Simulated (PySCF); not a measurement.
# aminodiethylborane (C₄H₁₂BN): spin-spin couplings at several levels of theory, part 2 of 3

PySCF 2.14.0. Atoms count from 0. Earlier steps stand in the parts before.

## (4) J couplings: B3LYP/def2-TZVP

What the job is given:

```
{"job": {"kind": "j", "xc": "B3LYP", "basis": "def2-TZVP"}, "charge": 0, "multiplicity": 1}
C     -1.816745    -0.797765     0.548933
C     -1.038560     0.499404     0.788931
B      0.014416     0.782573    -0.369822
N     -0.420298     1.443796    -1.525577
C      1.531824     0.329353    -0.255606
C      1.751726    -1.091836     0.258733
H     -2.553056    -0.995492     1.344756
H     -2.366287    -0.765579    -0.405671
H     -1.147167    -1.671077     0.501583
H     -0.528841     0.443409     1.766288
H     -1.752112     1.339623     0.865491
H      0.178303     1.616472    -2.322586
H     -1.364043     1.788794    -1.645115
H      2.009405     1.038614     0.448940
H      2.061916     0.471310    -1.214476
H      1.281448    -1.242373     1.243679
H      2.820715    -1.333831     0.370634
H      1.319834    -1.842774    -0.422424
```

With the program's defaults for keys left out, this is: B3LYP/def2-TZVP indirect spin-spin coupling, non-relativistic, gas phase.

The log of the run:

```text
coarse grid: 13936 points
cycle   1  E = -239.3224060499  dE =  2.630e-01  |g| = 6.454e-01  |ddm| = 2.826e+00
cycle   2  E = -239.2463658227  dE =  7.604e-02  |g| = 8.547e-01  |ddm| = 1.473e+00
cycle   3  E = -239.4295674095  dE = -1.832e-01  |g| = 4.567e-02  |ddm| = 1.006e+00
cycle   4  E = -239.4298776980  dE = -3.103e-04  |g| = 2.954e-02  |ddm| = 5.360e-02
cycle   5  E = -239.4300506333  dE = -1.729e-04  |g| = 1.012e-02  |ddm| = 2.219e-02
cycle   6  E = -239.4300736492  dE = -2.302e-05  |g| = 1.095e-03  |ddm| = 8.010e-03
cycle   7  E = -239.4300739528  dE = -3.036e-07  |g| = 2.705e-04  |ddm| = 1.341e-03
final grid: 131496 points
cycle   8  E = -239.4171954701  dE = -8.666e-05  |g| = 7.972e-03  |ddm| = 7.915e-02
cycle   9  E = -239.4171852316  dE =  1.024e-05  |g| = 1.042e-02  |ddm| = 1.313e-02
cycle  10  E = -239.4172097636  dE = -2.453e-05  |g| = 7.433e-04  |ddm| = 7.282e-03
cycle  11  E = -239.4172098485  dE = -8.496e-08  |g| = 4.005e-04  |ddm| = 6.856e-04
cycle  12  E = -239.4172098827  dE = -3.412e-08  |g| = 8.013e-05  |ddm| = 2.835e-04
cycle  13  E = -239.4172098842  dE = -1.580e-09  |g| = 1.816e-05  |ddm| = 8.524e-05
cycle  14  E = -239.4172098843  dE = -8.379e-11  |g| = 3.167e-06  |ddm| = 1.808e-05
converged SCF energy = -239.4172098843

Indirect spin-spin couplings (Hz)
  i      j    bonds     total        FC       PSO       DSO        SD
  0 C    1 C    1     29.547    29.388    -0.007     0.166         -
  0 C    2 B    2     -1.827    -1.656    -0.142     0.041    -0.071
  0 C    3 N    3     -0.381    -0.363    -0.014     0.005    -0.009
  0 C    4 C    3     -0.001    -0.003     0.015    -0.013         -
  0 C    5 C    4      0.185     0.206    -0.034     0.013         -
  0 C    6 H    1    126.736   124.733     1.419     0.584         -
  0 C    7 H    1    123.727   121.665     1.443     0.620         -
  0 C    8 H    1    123.920   121.887     1.399     0.634         -
  0 C    9 H    2     -4.792    -4.867     0.256    -0.181         -
  0 C   10 H    2     -4.791    -4.833     0.229    -0.187         -
  0 C   11 H    4     -0.931    -0.868     0.258    -0.321         -
  0 C   12 H    4     -0.655    -0.657     0.007    -0.004         -
  0 C   14 H    4      0.204     0.253     0.173    -0.222         -
  0 C   15 H    5      0.600     0.570    -0.147     0.177         -
  0 C   16 H    5      0.724     0.770     0.167    -0.213         -
  0 C   17 H    5      0.283     0.275    -0.113     0.121         -
  1 C    2 B    1     57.865    58.261    -1.166     0.276     0.495
  1 C    3 N    2     -3.247    -3.392     0.143    -0.002     0.004
  1 C    4 C    2      6.822     6.955    -0.153     0.020         -
  1 C    5 C    3      0.868     0.884    -0.034     0.018         -
  1 C    6 H    2     -3.503    -3.503     0.225    -0.225         -
  1 C    7 H    2     -1.663    -1.736     0.254    -0.181         -
  1 C    8 H    2     -1.604    -1.685     0.251    -0.171         -
  1 C    9 H    1    118.177   115.719     1.637     0.820         -
  1 C   10 H    1    115.135   112.610     1.710     0.815         -
  1 C   11 H    3      7.727     7.908     0.318    -0.499         -
  1 C   12 H    3      2.998     3.063    -0.117     0.051         -
  1 C   13 H    3      0.067     0.071    -0.001    -0.003         -
  1 C   14 H    3      4.372     4.473     0.212    -0.313         -
  1 C   16 H    4     -0.336    -0.278     0.184    -0.241         -
  2 B    3 N    1    -29.427   -31.754     2.715    -0.092    -0.296
  2 B    4 C    1     57.864    58.477    -1.327     0.273     0.440
  2 B    5 C    2     -0.769    -0.638    -0.114     0.031    -0.048
  2 B    6 H    3      8.320     8.356     0.376    -0.434     0.022
  2 B    7 H    3      2.009     1.984    -0.102     0.139    -0.012
  2 B    8 H    3      1.744     1.701    -0.132     0.175     0.000
  2 B    9 H    2     -5.245    -5.120    -0.228     0.004     0.099
  2 B   10 H    2     -5.428    -5.342    -0.142    -0.037     0.093
  2 B   11 H    2      0.177     1.555    -0.460    -0.826    -0.092
  2 B   12 H    2      0.170     1.554    -0.470    -0.821    -0.093
  2 B   13 H    2     -6.351    -6.510    -0.091     0.080     0.170
  2 B   14 H    2     -5.322    -5.100    -0.212    -0.070     0.060
  2 B   15 H    3      2.150     2.270    -0.240     0.133    -0.013
  2 B   16 H    3      9.455     9.518     0.334    -0.425     0.028
  2 B   17 H    3      1.669     1.639    -0.081     0.119    -0.007
  3 N    4 C    2     -3.585    -3.741     0.156    -0.002     0.001
  3 N    5 C    3     -1.422    -1.426    -0.037     0.019     0.022
  3 N    9 H    3     -3.855    -3.919    -0.086     0.146     0.004
  3 N   10 H    3     -2.277    -2.330     0.051    -0.021     0.023
  3 N   11 H    1    -78.452   -75.167    -2.820    -0.265    -0.200
  3 N   12 H    1    -77.794   -74.493    -2.837    -0.267    -0.197
  3 N   13 H    3     -1.076    -1.119    -0.034     0.082    -0.005
  3 N   14 H    3     -2.931    -3.000     0.073    -0.036     0.032
  3 N   16 H    4     -0.342    -0.357    -0.102     0.110     0.007
  4 C    5 C    1     32.737    32.641    -0.068     0.164         -
  4 C    6 H    4     -0.237    -0.192     0.199    -0.244         -
  4 C    9 H    3      2.129     2.117    -0.108     0.121         -
  4 C   10 H    3      3.455     3.532     0.192    -0.269         -
  4 C   11 H    3      3.228     3.315    -0.129     0.042         -
  4 C   12 H    3      8.280     8.453     0.320    -0.493         -
  4 C   13 H    1    109.734   107.120     1.805     0.809         -
  4 C   14 H    1    116.777   114.305     1.662     0.810         -
  4 C   15 H    2     -2.397    -2.481     0.259    -0.175         -
  4 C   16 H    2     -3.601    -3.589     0.222    -0.234         -
  4 C   17 H    2     -1.399    -1.449     0.235    -0.186         -
  5 C    8 H    5      0.458     0.410    -0.251     0.300         -
  5 C   10 H    4      0.302     0.361     0.219    -0.277         -
  5 C   11 H    4     -0.353    -0.313     0.143    -0.183         -
  5 C   12 H    4      0.289     0.358     0.259    -0.328         -
  5 C   13 H    2     -5.638    -5.686     0.232    -0.184         -
  5 C   14 H    2     -2.654    -2.696     0.245    -0.203         -
  5 C   15 H    1    123.328   121.269     1.417     0.642         -
  5 C   16 H    1    125.862   123.834     1.446     0.583         -
  5 C   17 H    1    123.406   121.326     1.457     0.622         -
  6 H    7 H    2    -11.641   -11.460     2.279    -2.460         -
  6 H    8 H    2    -12.109   -11.939     2.227    -2.398         -
  6 H    9 H    3      4.655     4.714     0.409    -0.468         -
  6 H   10 H    3      4.720     4.785     0.415    -0.480         -
  6 H   11 H    5     -0.205     0.092     1.179    -1.476         -
  7 H    8 H    2    -12.259   -12.128     2.124    -2.255         -
  7 H    9 H    3     14.957    15.549     2.115    -2.708         -
  7 H   10 H    3      3.703     3.753     0.462    -0.512         -
  7 H   11 H    5     -0.168     0.009     0.700    -0.876         -
  7 H   12 H    5      0.196    -0.004    -0.888     1.088         -
  7 H   13 H    5     -0.240    -0.013     0.891    -1.118         -
  7 H   14 H    5     -0.151    -0.006     0.545    -0.689         -
  7 H   16 H    6     -0.200    -0.002     0.800    -0.998         -
  8 H    9 H    3      3.425     3.472     0.401    -0.448         -
  8 H   10 H    3     15.408    16.003     2.099    -2.694         -
  8 H   11 H    5     -0.161     0.053     0.819    -1.032         -
  8 H   15 H    6      0.328    -0.046    -1.638     2.012         -
  8 H   17 H    6      0.330    -0.031    -1.621     1.982         -
  9 H   10 H    2    -11.034   -11.112     1.977    -1.899         -
  9 H   11 H    4      1.238     1.652     1.443    -1.857         -
  9 H   12 H    4     -0.514    -0.189     1.165    -1.490         -
  9 H   13 H    4      0.156    -0.007    -0.640     0.802         -
  9 H   15 H    5      0.227    -0.164    -1.731     2.122         -
 10 H   11 H    4     -0.480    -0.084     1.464    -1.860         -
 10 H   13 H    4     -0.165    -0.022     0.542    -0.685         -
 10 H   15 H    5     -0.159     0.018     0.693    -0.869         -
 10 H   16 H    5     -0.412    -0.153     1.026    -1.285         -
 10 H   17 H    5     -0.157     0.077     0.915    -1.150         -
 11 H   12 H    2     -2.596    -2.866     5.542    -5.272         -
 11 H   13 H    4     -0.904    -0.756     0.605    -0.753         -
 11 H   15 H    5     -0.235     0.000     0.932    -1.168         -
 12 H   13 H    4     -1.034    -0.664     1.327    -1.696         -
 12 H   15 H    5     -0.269    -0.032     0.908    -1.145         -
 12 H   16 H    5      0.287     0.557     1.100    -1.369         -
 13 H   14 H    2    -13.416   -13.523     1.958    -1.851         -
 13 H   15 H    3      3.424     3.457     0.404    -0.437         -
 13 H   16 H    3      5.351     5.417     0.420    -0.485         -
 13 H   17 H    3     15.086    15.688     2.123    -2.725         -
 14 H   15 H    3     14.480    15.074     2.099    -2.693         -
 14 H   16 H    3      3.554     3.617     0.429    -0.492         -
 14 H   17 H    3      3.239     3.314     0.488    -0.563         -
 15 H   16 H    2    -12.171   -12.004     2.226    -2.393         -
 15 H   17 H    2    -12.094   -11.968     2.121    -2.247         -
 16 H   17 H    2    -11.718   -11.549     2.274    -2.443         -
```

Wall time 73 s (1 thread, shared host).

The basis is not made for couplings: without tight functions at the nuclei these values are rough.

In short: J(C0,H6) 124.5 Hz, J(C1,H9) 115.0 Hz, J(N3,H11) -78.1 Hz (means over like pairs).

(Part 2 of 3 ends here.)
